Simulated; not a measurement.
# 64-atom supercell of chalcopyrite ZnSiP2, part 2 of 3

unnamed code, PAW. Earlier steps stand in the parts before.

## (3) HSE06 single point

in.yaml

```yaml
crystal:
  lattice:
    - [10.755913, -0.000052, 0.000000]
    - [-0.000052, 10.755913, 0.000000]
    - [0.000000, 0.000000, 10.415322]
  atoms:
    - { symbol: Zn, position: [0.000000, 0.000000, 0.000000] }
    - { symbol: Zn, position: [0.000000, 0.500000, 0.000000] }
    - { symbol: Zn, position: [0.500000, 0.000000, 0.000000] }
    - { symbol: Zn, position: [0.500000, 0.500000, 0.000000] }
    - { symbol: Zn, position: [0.000000, 0.250000, 0.250000] }
    - { symbol: Zn, position: [0.000000, 0.750000, 0.250000] }
    - { symbol: Zn, position: [0.500000, 0.250000, 0.250000] }
    - { symbol: Zn, position: [0.500000, 0.750000, 0.250000] }
    - { symbol: Zn, position: [0.250000, 0.000000, 0.750000] }
    - { symbol: Zn, position: [0.250000, 0.500000, 0.750000] }
    - { symbol: Zn, position: [0.750000, 0.000000, 0.750000] }
    - { symbol: Zn, position: [0.750000, 0.500000, 0.750000] }
    - { symbol: Zn, position: [0.250000, 0.250000, 0.500000] }
    - { symbol: Zn, position: [0.250000, 0.750000, 0.500000] }
    - { symbol: Zn, position: [0.750000, 0.250000, 0.500000] }
    - { symbol: Zn, position: [0.750000, 0.750000, 0.500000] }
    - { symbol: Si, position: [0.000000, 0.000000, 0.500000] }
    - { symbol: Si, position: [0.000000, 0.500000, 0.500000] }
    - { symbol: Si, position: [0.500000, 0.000000, 0.500000] }
    - { symbol: Si, position: [0.500000, 0.500000, 0.500000] }
    - { symbol: Si, position: [0.250000, 0.000000, 0.250000] }
    - { symbol: Si, position: [0.250000, 0.500000, 0.250000] }
    - { symbol: Si, position: [0.750000, 0.000000, 0.250000] }
    - { symbol: Si, position: [0.750000, 0.500000, 0.250000] }
    - { symbol: Si, position: [0.250000, 0.250000, 0.000000] }
    - { symbol: Si, position: [0.250000, 0.750000, 0.000000] }
    - { symbol: Si, position: [0.750000, 0.250000, 0.000000] }
    - { symbol: Si, position: [0.750000, 0.750000, 0.000000] }
    - { symbol: Si, position: [0.000000, 0.250000, 0.750000] }
    - { symbol: Si, position: [0.000000, 0.750000, 0.750000] }
    - { symbol: Si, position: [0.500000, 0.250000, 0.750000] }
    - { symbol: Si, position: [0.500000, 0.750000, 0.750000] }
    - { symbol: P, position: [0.133634, 0.125000, 0.125001] }
    - { symbol: P, position: [0.133634, 0.625000, 0.125001] }
    - { symbol: P, position: [0.633634, 0.125000, 0.125001] }
    - { symbol: P, position: [0.633634, 0.625000, 0.125001] }
    - { symbol: P, position: [0.116366, 0.125000, 0.625001] }
    - { symbol: P, position: [0.116366, 0.625000, 0.625001] }
    - { symbol: P, position: [0.616366, 0.125000, 0.625001] }
    - { symbol: P, position: [0.616366, 0.625000, 0.625001] }
    - { symbol: P, position: [0.366366, 0.375000, 0.125001] }
    - { symbol: P, position: [0.366366, 0.875000, 0.125001] }
    - { symbol: P, position: [0.866366, 0.375000, 0.125001] }
    - { symbol: P, position: [0.866366, 0.875000, 0.125001] }
    - { symbol: P, position: [0.375000, 0.116366, 0.375001] }
    - { symbol: P, position: [0.375000, 0.616366, 0.375001] }
    - { symbol: P, position: [0.875000, 0.116366, 0.375001] }
    - { symbol: P, position: [0.875000, 0.616366, 0.375001] }
    - { symbol: P, position: [0.125000, 0.383634, 0.375001] }
    - { symbol: P, position: [0.125000, 0.883634, 0.375001] }
    - { symbol: P, position: [0.625000, 0.383634, 0.375001] }
    - { symbol: P, position: [0.625000, 0.883634, 0.375001] }
    - { symbol: P, position: [0.125000, 0.366366, 0.875001] }
    - { symbol: P, position: [0.125000, 0.866366, 0.875001] }
    - { symbol: P, position: [0.625000, 0.366366, 0.875001] }
    - { symbol: P, position: [0.625000, 0.866366, 0.875001] }
    - { symbol: P, position: [0.383634, 0.375000, 0.625001] }
    - { symbol: P, position: [0.383634, 0.875000, 0.625001] }
    - { symbol: P, position: [0.883634, 0.375000, 0.625001] }
    - { symbol: P, position: [0.883634, 0.875000, 0.625001] }
    - { symbol: P, position: [0.375000, 0.133634, 0.875001] }
    - { symbol: P, position: [0.375000, 0.633634, 0.875001] }
    - { symbol: P, position: [0.875000, 0.133634, 0.875001] }
    - { symbol: P, position: [0.875000, 0.633634, 0.875001] }
kpoints:
  mp_grid: { grid: [1, 1, 1] }
hamiltonian:
  xc: hse06
scf:
  occupations: { method: fermi_dirac, width: 0.01 }
output:
  forces: true
  eigenvalues: true
  populations: true
  eigenstates: { kpoints: [[0, 0, 0]], e_range: [-6.0, 6.0], localisation: true }
```

The program printed:

```text
Pseudopotentials: kind: paw
Functional definition: HSE06
  parameter a = 0.25
  parameter omega = 0.11/bohr
  exchange = pbe_x - a*pbe_x_sr(omega) + a*exact_x_sr(omega)
  correlation = pbe_c
Crystal: 64 atoms, lattice volume = 1204.945 Å³
Basis set: ecut = 420 eV, 23479 PW (Γ), exchange–correlation on 144×144×144 points (8 copies of the dense FFT grid, shifted against one another)
Bands: 272, of which v1, the nominal top of the filled ones, is band 208 counted from 1 (207 counted from 0)
Symmetry: 32 space group operations
k-points: 1
Non-local potential: Zn, projectors of the file, l = 0: 2, l = 1: 2, l = 2: 3, l = 3: 1
Non-local potential: Si, projectors of the file, l = 0: 2, l = 1: 2, l = 2: 2
Non-local potential: P, projectors of the file, l = 0: 2, l = 1: 2, l = 2: 2
PAW form: soft (Blöchl's): semilocal exchange-correlation on the pseudo side does not see the compensation charge
PAW frozen core: Zn, regenerated for the run's functional, and the local potential with it (the file was generated under x = pbe(κ = 0.804, μ = 0.2195149727645171), c = pbe(β = 0.06672455060314922))
PAW frozen core: Si, regenerated for the run's functional, and the local potential with it (the file was generated under x = pbe(κ = 0.804, μ = 0.2195149727645171), c = pbe(β = 0.06672455060314922))
PAW frozen core: P, regenerated for the run's functional, and the local potential with it (the file was generated under x = pbe(κ = 0.804, μ = 0.2195149727645171), c = pbe(β = 0.06672455060314922))
PAW one-centre angular grid: Zn, 590 points (default); XC on 64 Gauss nodes
PAW one-centre angular grid: Si, 110 points (default); XC on 64 Gauss nodes
PAW one-centre angular grid: P, 110 points (default); XC on 64 Gauss nodes
Initial density: superposition of atomic densities (neutral atoms: chi_scale 0, normalization atom), corrected by the library's trained network
Initial wavefunctions: pseudopotential atomic-orbital guess
Functional: x = pbe(κ = 0.804, μ = 0.2195149727645171), c = pbe(β = 0.06672455060314922), warm-up for x = pbe(κ = 0.804, μ = 0.2195149727645171) + 0.25 (exact − pbe) at short range (hse, ω = 0.20786987370883472 Å⁻¹), c = pbe(β = 0.06672455060314922); HSE06 as pw.x's `hse` composes it (authors' and Libxc's form: `xc: wpbeh`)
SCF iter   1: F=—  HF=-87475.568922 eV  |F-HF|=—  |Δ(HF+E_count)|=         —  Δρ=2.71e-3  dr2=9.15e-2  ethr=1.77e-3  ⟨swp⟩=20.0  Hψ=1627  notcnv=3
preconditioner: auto → none  [insulator: Δε(μ)=1.265 eV  Ē_g=9.386 eV  σ=0.010 eV  W_gap=1.00  n_scr=250 (ndim 8)  ℏωp=21.8 eV  f_vac=0.000  D(μ)=0.00/eV (n_scr^D=0)]
SCF iter   2: F=—  HF=-87475.590972 eV  |F-HF|=—  |Δ(HF+E_count)|=   2.20e-2  Δρ=1.02e-3  dr2=9.17e-3  ethr=2.20e-5  ⟨swp⟩=16.0  Hψ=1016  notcnv=0  defer=3
SCF iter   3: F=—  HF=-87475.590932 eV  |F-HF|=—  |Δ(HF+E_count)|=   4.02e-5  Δρ=4.95e-4  dr2=2.20e-3  ethr=2.21e-6  ⟨swp⟩=7.0  Hψ=746  notcnv=0  defer=3
iter 4 solved again at ethr=5.29e-8 eV; its pass at ethr=5.29e-7 eV (dr2=2.20e-4 eV) is discarded
SCF iter   4: F=—  HF=-87475.591125 eV  |F-HF|=—  |Δ(HF+E_count)|=   1.93e-4  Δρ=1.55e-4  dr2=2.21e-4  ethr=5.29e-8  ⟨swp⟩=3.0  Hψ=1185  notcnv=0  defer=3
SCF iter   5: F=-87475.591165 eV  HF=-87475.591157 eV  |F-HF|=7.80e-6  |Δ(HF+E_count)|=   3.18e-5  Δρ=3.21e-5  dr2=7.65e-6  ethr=5.29e-8  ⟨swp⟩=4.0  Hψ=625  notcnv=0  defer=2
SCF 1 stopped early in 5 iterations: F = -87475.591165 eV  dr2 = 7.65e-6
Initial density: handed on by an earlier stage of this run
Initial wavefunctions: those handed on with the density
Functional: x = pbe(κ = 0.804, μ = 0.2195149727645171) + 0.25 (exact − pbe) at short range (hse, ω = 0.20786987370883472 Å⁻¹), c = pbe(β = 0.06672455060314922); HSE06 as pw.x's `hse` composes it (authors' and Libxc's form: `xc: wpbeh`)
Exchange kernel: α = 0.2500, screened, ω = 0.2079 Å⁻¹, Wigner–Seitz truncation, v(0) = 934.2019 eV·Å³, q-mesh 1×1×1, nearest image of the exchange supercell L = 10.42 Å, pair-density grid 60×60×60, without the augmentation charges, whose exchange is taken in its separable form (sized by the pseudopotential files, 72×72×72 at the most), smooth part of the exchange summed in real space on grids 64×6 [...]
Frozen-core exchange: fock
SCF iter   1: F=—  HF=-87501.150022 eV  |F-HF|=—  |Δ(HF+E_count)|=         —  Δρ=1.71e-2  dr2=2.15e0  ethr=1.84e-8  ⟨swp⟩=20.0  Hψ=2107  notcnv=1
preconditioner: auto → none  [insulator: Δε(μ)=1.938 eV  Ē_g=11.512 eV  σ=0.010 eV  W_gap=1.00  n_scr=250 (ndim 8)  ℏωp=21.8 eV  f_vac=0.000  D(μ)=0.00/eV (n_scr^D=0)]
SCF iter   2: F=—  HF=-87500.665847 eV  |F-HF|=—  |Δ(HF+E_count)|=   4.84e-1  Δρ=4.34e-3  dr2=3.21e-1  ethr=1.84e-8  ⟨swp⟩=8.0  Hψ=1556  notcnv=0
SCF iter   3: F=—  HF=-87500.454079 eV  |F-HF|=—  |Δ(HF+E_count)|=   2.12e-1  Δρ=2.66e-3  dr2=5.86e-2  ethr=1.84e-8  ⟨swp⟩=6.0  Hψ=1431  notcnv=0
SCF iter   4: F=—  HF=-87500.449748 eV  |F-HF|=—  |Δ(HF+E_count)|=   4.33e-3  Δρ=3.98e-4  dr2=2.28e-2  ethr=1.84e-8  ⟨swp⟩=5.0  Hψ=1153  notcnv=0
SCF iter   5: F=—  HF=-87500.660931 eV  |F-HF|=—  |Δ(HF+E_count)|=   2.11e-1  Δρ=1.56e-3  dr2=1.45e-2  ethr=1.84e-8  ⟨swp⟩=6.0  Hψ=1384  notcnv=0
SCF iter   6: F=—  HF=-87500.655841 eV  |F-HF|=—  |Δ(HF+E_count)|=   5.09e-3  Δρ=1.11e-4  dr2=6.97e-4  ethr=1.84e-8  ⟨swp⟩=5.0  Hψ=1058  notcnv=0
SCF iter   7: F=—  HF=-87500.660373 eV  |F-HF|=—  |Δ(HF+E_count)|=   4.53e-3  Δρ=2.20e-4  dr2=3.84e-4  ethr=1.84e-8  ⟨swp⟩=6.0  Hψ=1092  notcnv=0  defer=1
SCF iter   8: F=-87500.660246 eV  HF=-87500.660244 eV  |F-HF|=1.84e-6  |Δ(HF+E_count)|=   1.29e-4  Δρ=2.89e-5  dr2=2.07e-5  ethr=1.84e-8  ⟨swp⟩=4.0  Hψ=729  notcnv=0
SCF 2 stopped early in 8 iterations: F = -87500.660246 eV  dr2 = 2.07e-5
  Residual-converged pass: ⟨swp⟩=4.0  Hψ=725  notcnv=0  max |occ|·‖R‖ = 6.0e-6 eV (tolerance 6.7e-6 eV)  dr2=2.07e-5  dr2_onsite=1.66e-6  max |Δocc| = 0.0e0
hybrid outer 1: dexx = +2.374e-1 eV, tail = 5.08e-4 eV
SCF iter   1: F=—  HF=-87500.652823 eV  |F-HF|=—  |Δ(HF+E_count)|=         —  Δρ=3.36e-5  dr2=3.96e-5  ethr=6.11e-7  ⟨swp⟩=20.0  Hψ=706  notcnv=0
preconditioner: auto → none  [insulator: Δε(μ)=1.954 eV  Ē_g=11.260 eV  σ=0.010 eV  W_gap=1.00  n_scr=250 (ndim 8)  ℏωp=21.8 eV  f_vac=0.000  D(μ)=0.00/eV (n_scr^D=0)]
SCF iter   2: F=—  HF=-87500.652823 eV  |F-HF|=—  |Δ(HF+E_count)|=   2.93e-7  Δρ=1.82e-5  dr2=5.77e-6  ethr=8.17e-9  ⟨swp⟩=4.0  Hψ=759  notcnv=0
SCF iter   3: F=—  HF=-87500.652839 eV  |F-HF|=—  |Δ(HF+E_count)|=   1.61e-5  Δρ=9.84e-6  dr2=1.02e-6  ethr=6.80e-10  ⟨swp⟩=6.0  Hψ=847  notcnv=0  defer=1
SCF iter   4: F=—  HF=-87500.652839 eV  |F-HF|=—  |Δ(HF+E_count)|=   7.50e-8  Δρ=2.08e-6  dr2=1.07e-7  ethr=1.84e-10  ⟨swp⟩=4.0  Hψ=588  notcnv=0  defer=1
SCF iter   5: F=-87500.652839 eV  HF=-87500.652840 eV  |F-HF|=7.19e-8  |Δ(HF+E_count)|=   3.17e-7  Δρ=1.72e-6  dr2=3.02e-8  ethr=1.63e-11  ⟨swp⟩=6.0  Hψ=881  notcnv=0  defer=5
SCF 3 converged in 5 iterations: F = -87500.652839 eV  dr2 = 3.02e-8
  Residual-converged pass: ⟨swp⟩=3.0  Hψ=468  notcnv=0  max |occ|·‖R‖ = 2.4e-6 eV (tolerance 2.5e-6 eV)  dr2=2.95e-8  dr2_onsite=5.56e-8  max |Δocc| = 0.0e0
[... from here the SCF cycle lines were not kept, up to the last twenty ...]
hybrid outer 2: dexx = +1.949e-5 eV, tail = 2.93e-7 eV, Δε = 2.66e-3 eV (about 8.52e-5 eV left of the loop's levels), ΔF = 7.02e-3 eV/Å (tail 9.06e-4)
NSCF: frozen V_eff on 1 k-points
hybrid SCF converged: 2 outer / 13 inner (+5 warm-up), last move |dexx| = 1.95e-5 eV, tail = 2.93e-7 eV
Stability not checked: this state was not tested for a lower state beside it, because the functional holds exact exchange (a hybrid, or Hartree-Fock), whose exchange loop this test does not read (fock_operator; see scf.lower_state_search)
Free energy (F): -87500.652837 eV
Harris-Foulkes:  -87500.652837 eV  (|F-HF|=7.19e-8)
Internal energy: -87500.652837 eV  (E = F + TS)
E sigma→0 (E₀):  -87500.652837 eV
Fermi energy:    7.443403 eV
--- Per-component energies (eV) ---
  E_band       = -139.640499
  E_kinetic    = 5037.109654
  E_local      = -36028.378607  (includes V_loc(G=0)·N_el)
  E_nonlocal   = 11320.728067
  E_hartree    = 15228.588889
  E_xc         = -4086.157098
  E_vxc        = -2883.452735  (∫ρ·V_xc dr)
  E_exx        = -1021.155375  (= α·E_x^exact, valence–valence)
  E_paw        = -55672.862272  (= ΣΔE_a)
  E_vpaw       = -6000.474373  (= ΣTr[D̂ρ^β])
  E_aug_tail   = -0.005649  (compensation charges beyond the density's cutoff)
  E_ewald      = -22285.404368
  E_core_change = 6.883940  (= ΣΔE_core)
  E_smearing   = -0.000000  (= −TS)
  E_closure    = -0.000017  (closes the sum)
  Σ components = -87500.652837   (vs F -87500.652837, Δ=0.00e0)
--- Forces (eV/Å), atoms counted from 1 ---
  atom   1  Zn    -0.00000000     0.00000000     0.00001316
  atom   2  Zn    -0.00000000     0.00000000     0.00001316
  atom   3  Zn    -0.00000000     0.00000000     0.00001316
  atom   4  Zn    -0.00000000     0.00000000     0.00001316
  atom   5  Zn     0.00000000     0.00000000     0.00001316
  atom   6  Zn    -0.00000000    -0.00000000     0.00001316
  atom   7  Zn    -0.00000000    -0.00000000     0.00001316
  atom   8  Zn    -0.00000000     0.00000000     0.00001316
  atom   9  Zn     0.00000000     0.00000000     0.00001316
  atom  10  Zn    -0.00000000    -0.00000000     0.00001316
  atom  11  Zn    -0.00000000     0.00000000     0.00001316
  atom  12  Zn    -0.00000000    -0.00000000     0.00001316
  atom  13  Zn    -0.00000000     0.00000000     0.00001316
  atom  14  Zn    -0.00000000     0.00000000     0.00001316
  atom  15  Zn    -0.00000000     0.00000000     0.00001316
  atom  16  Zn    -0.00000000    -0.00000000     0.00001316
  atom  17  Si     0.00000000    -0.00000000     0.00002631
  atom  18  Si    -0.00000000    -0.00000000     0.00002631
  atom  19  Si     0.00000000    -0.00000000     0.00002631
  atom  20  Si    -0.00000000    -0.00000000     0.00002631
  atom  21  Si    -0.00000000    -0.00000000     0.00002631
  atom  22  Si     0.00000000    -0.00000000     0.00002631
  atom  23  Si     0.00000000    -0.00000000     0.00002631
  atom  24  Si     0.00000000     0.00000000     0.00002631
  atom  25  Si     0.00000000    -0.00000000     0.00002631
  atom  26  Si    -0.00000000     0.00000000     0.00002631
  atom  27  Si     0.00000000    -0.00000000     0.00002631
  atom  28  Si     0.00000000    -0.00000000     0.00002631
  atom  29  Si     0.00000000    -0.00000000     0.00002631
  atom  30  Si     0.00000000    -0.00000000     0.00002631
  atom  31  Si     0.00000000    -0.00000000     0.00002631
  atom  32  Si     0.00000000    -0.00000000     0.00002631
  atom  33  P      0.29506337    -0.00001190    -0.00002080
  atom  34  P      0.29506337    -0.00001190    -0.00002080
  atom  35  P      0.29506337    -0.00001190    -0.00002080
  atom  36  P      0.29506337    -0.00001190    -0.00002080
  atom  37  P     -0.29506337     0.00001190    -0.00002080
  atom  38  P     -0.29506337     0.00001190    -0.00002080
  atom  39  P     -0.29506337     0.00001190    -0.00002080
  atom  40  P     -0.29506337     0.00001190    -0.00002080
  atom  41  P     -0.29506337     0.00001190    -0.00002080
  atom  42  P     -0.29506337     0.00001190    -0.00002080
  atom  43  P     -0.29506337     0.00001190    -0.00002080
  atom  44  P     -0.29506337     0.00001190    -0.00002080
  atom  45  P      0.00001190    -0.29506337    -0.00002080
  atom  46  P      0.00001190    -0.29506337    -0.00002080
  atom  47  P      0.00001190    -0.29506337    -0.00002080
  atom  48  P      0.00001190    -0.29506337    -0.00002080
  atom  49  P     -0.00001190     0.29506337    -0.00002080
  atom  50  P     -0.00001190     0.29506337    -0.00002080
  atom  51  P     -0.00001190     0.29506337    -0.00002080
  atom  52  P     -0.00001190     0.29506337    -0.00002080
  atom  53  P      0.00001190    -0.29506337    -0.00002080
  atom  54  P      0.00001190    -0.29506337    -0.00002080
  atom  55  P      0.00001190    -0.29506337    -0.00002080
  atom  56  P      0.00001190    -0.29506337    -0.00002080
  atom  57  P      0.29506337    -0.00001190    -0.00002080
  atom  58  P      0.29506337    -0.00001190    -0.00002080
  atom  59  P      0.29506337    -0.00001190    -0.00002080
  atom  60  P      0.29506337    -0.00001190    -0.00002080
  atom  61  P     -0.00001190     0.29506337    -0.00002080
  atom  62  P     -0.00001190     0.29506337    -0.00002080
  atom  63  P     -0.00001190     0.29506337    -0.00002080
  atom  64  P     -0.00001190     0.29506337    -0.00002080
  max |Σ_I F_I| component: 3.38e-5 eV/Å
--- Band table (eV) ---
  k-point 0: bands = ["-7.9456", "-7.1136", "-7.1136", "-7.1136", "-7.1136", "-6.8482", "-6.8482", "-6.4302", "-6.4302", "-6.4302", "-6.4302", "-6.0007", "-6.0007", "-6.0007", "-6.0007", "-5.4491", "-5.4491", "-5.4491", "-5.4491", "-5.2265", "-5.2265", "-5.2265", "-5.2265", "-4.7737", "-4.7737", "-4.7319", "-4.7319", "-4.7183", "-4.7183", "-4.7183", "-4.7183", "-4.7161", "-3.0223", "-2.3271", "-2.3271", "-2.3271", "-2.3271", "-2.2613", "-2.2613", "-2.2613", "-2.2613", "-2.2448", "-2.2448", "-2.1556", "-2.1556", "-2.1555", "-2.1555", "-2.0754", "-2.0754", "-2.0754", "-2.0754", "-2.0736", "-2.0427", "-2.0427", "-2.0427", "-2.0427", "-2.0361", "-2.0361", "-2.0057", "-2.0057", "-2.0057", "-2.0057", "-1.9960", "-1.9960", "-1.9960", "-1.9960", "-1.9870", "-1.9870", "-1.9779", "-1.9779", "-1.9678", "-1.9678", "-1.9678", "-1.9678", "-1.9582", "-1.9160", "-1.9160", "-1.9160", "-1.9160", "-1.8980", "-1.8980", "-1.8980", "-1.8980", "-1.8813", "-1.8557", "-1.8557", "-1.8557", "-1.8557", "-1.8422", "-1.8422", "-1.8422", "-1.8422", "-1.8405", "-1.8332", "-1.8332", "-1.8294", "-1.8294", "-1.8294", "-1.8294", "-1.8278", "-1.8278", "-1.8231", "-1.8231", "-1.8231", "-1.8231", "-1.7961", "-1.6996", "-1.6654", "-1.6654", "-1.6407", "-1.6407", "-1.6407", "-1.6407", "-1.2336", "-1.2336", "-1.2336", "-1.2336", "-1.1520", "-1.1520", "-1.1520", "-1.1520", "-0.8891", "-0.8891", "-0.3831", "0.4236", "0.4236", "0.4236", "0.4236", "0.9595", "0.9595", "0.9595", "0.9595", "1.3365", "1.4898", "1.4898", "1.4898", "1.4898", "1.7351", "1.7351", "1.9128", "1.9128", "1.9128", "1.9128", "2.0171", "2.3461", "2.3461", "2.4249", "2.4249", "2.4249", "2.4249", "2.5210", "2.5210", "2.5491", "2.5491", "2.5491", "2.5491", "2.5743", "2.6403", "2.6403", "2.6403", "2.6403", "2.7297", "2.7297", "2.7297", "2.7297", "2.7471", "2.7471", "2.7471", "2.7471", "3.8933", "3.8934", "4.0745", "4.0745", "4.1251", "4.1251", "4.1251", "4.1251", "4.4082", "4.4082", "4.4696", "4.4696", "4.4696", "4.4696", "4.5937", "4.5937", "4.5937", "4.5937", "5.2257", "5.2257", "5.3085", "5.3085", "5.3086", "5.3086", "5.3457", "5.3457", "5.3457", "5.3457", "5.8163", "5.8163", "5.8163", "5.8163", "5.8456", "5.8456", "5.8456", "5.8456", "6.3218", "6.3219", "6.4663", "8.4205", "8.6831", "8.6831", "8.9335", "8.9335", "9.1380", "9.2490", "9.2490", "9.2490", "9.2490", "9.3628", "9.3628", "9.3629", "9.3629", "9.9114", "9.9114", "10.1892", "10.3166", "10.3166", "10.3166", "10.3166", "10.5001", "10.5001", "10.5001", "10.5001", "10.5254", "10.5254", "10.5255", "10.5255", "10.7185", "10.7186", "10.8561", "11.0102", "11.0102", "11.0102", "11.0102", "11.2684", "11.2684", "11.2868", "11.2868", "11.2868", "11.2868", "11.7473", "11.7473", "11.7473", "11.7473", "11.7738", "11.7738", "11.7738", "11.7738", "12.1790", "12.1790", "12.5934", "12.5934", "12.5934", "12.5934", "12.8164", "12.8604", "12.8604", "12.8604", "12.8604", "13.0539", "13.0539", "13.0539"]
--- Löwdin populations: 64 sites ---
  site symbol       q [e]
     0     Zn     10.7104
     1     Zn     10.7104
     2     Zn     10.7104
     3     Zn     10.7104
     4     Zn     10.7104
     5     Zn     10.7104
     6     Zn     10.7104
     7     Zn     10.7104
     8     Zn     10.7104
     9     Zn     10.7104
    10     Zn     10.7104
    11     Zn     10.7104
    12     Zn     10.7104
    13     Zn     10.7104
    14     Zn     10.7104
    15     Zn     10.7104
    16     Si      3.5663
    17     Si      3.5663
    18     Si      3.5663
    19     Si      3.5663
    20     Si      3.5663
    21     Si      3.5663
    22     Si      3.5663
    23     Si      3.5663
    24     Si      3.5663
    25     Si      3.5663
    26     Si      3.5663
    27     Si      3.5663
    28     Si      3.5663
    29     Si      3.5663
    30     Si      3.5663
    31     Si      3.5663
    32      P      5.6839
    33      P      5.6839
    34      P      5.6839
    35      P      5.6839
    36      P      5.6839
    37      P      5.6839
    38      P      5.6839
    39      P      5.6839
    40      P      5.6839
    41      P      5.6839
    42      P      5.6839
    43      P      5.6839
    44      P      5.6839
    45      P      5.6839
    46      P      5.6839
    47      P      5.6839
    48      P      5.6839
    49      P      5.6839
    50      P      5.6839
    51      P      5.6839
    52      P      5.6839
    53      P      5.6839
    54      P      5.6839
    55      P      5.6839
    56      P      5.6839
    57      P      5.6839
    58      P      5.6839
    59      P      5.6839
    60      P      5.6839
    61      P      5.6839
    62      P      5.6839
    63      P      5.6839
  spilling = 0.013674 (of n_electrons = 416.000000)
```

It took 5.5 min on 7 threads, shared host; peak memory 6.7 GiB.

Top filled level 6.466 eV, lowest empty level 8.420 eV: 1.95 eV apart at the Γ point alone.

The states next to the gap (eigenstates.tsv), from the top filled level:

| level (eV) | spin | filling | atoms sharing it | main element | its share | largest atom |
| --- | --- | --- | --- | --- | --- | --- |
| -0.14 | both | 2.00 | 54.0 | P | 0.71 | – |
| -0.14 | both | 2.00 | 54.0 | P | 0.71 | – |
| 0.00 | both | 2.00 | 52.5 | P | 0.73 | – |
| 1.95 | both | 0.00 | 59.7 | P | 0.38 | – |
| 2.22 | both | 0.00 | 59.8 | P | 0.40 | – |
| 2.22 | both | 0.00 | 59.8 | P | 0.40 | – |
| 2.47 | both | 0.00 | 60.3 | P | 0.56 | – |
| 2.47 | both | 0.00 | 60.3 | P | 0.56 | – |

On these atoms HSE06 leaves forces up to 0.30 eV/Å (on P33), as they were relaxed at another level of theory (and may have been on other k points).

(Part 2 of 3 ends here.)
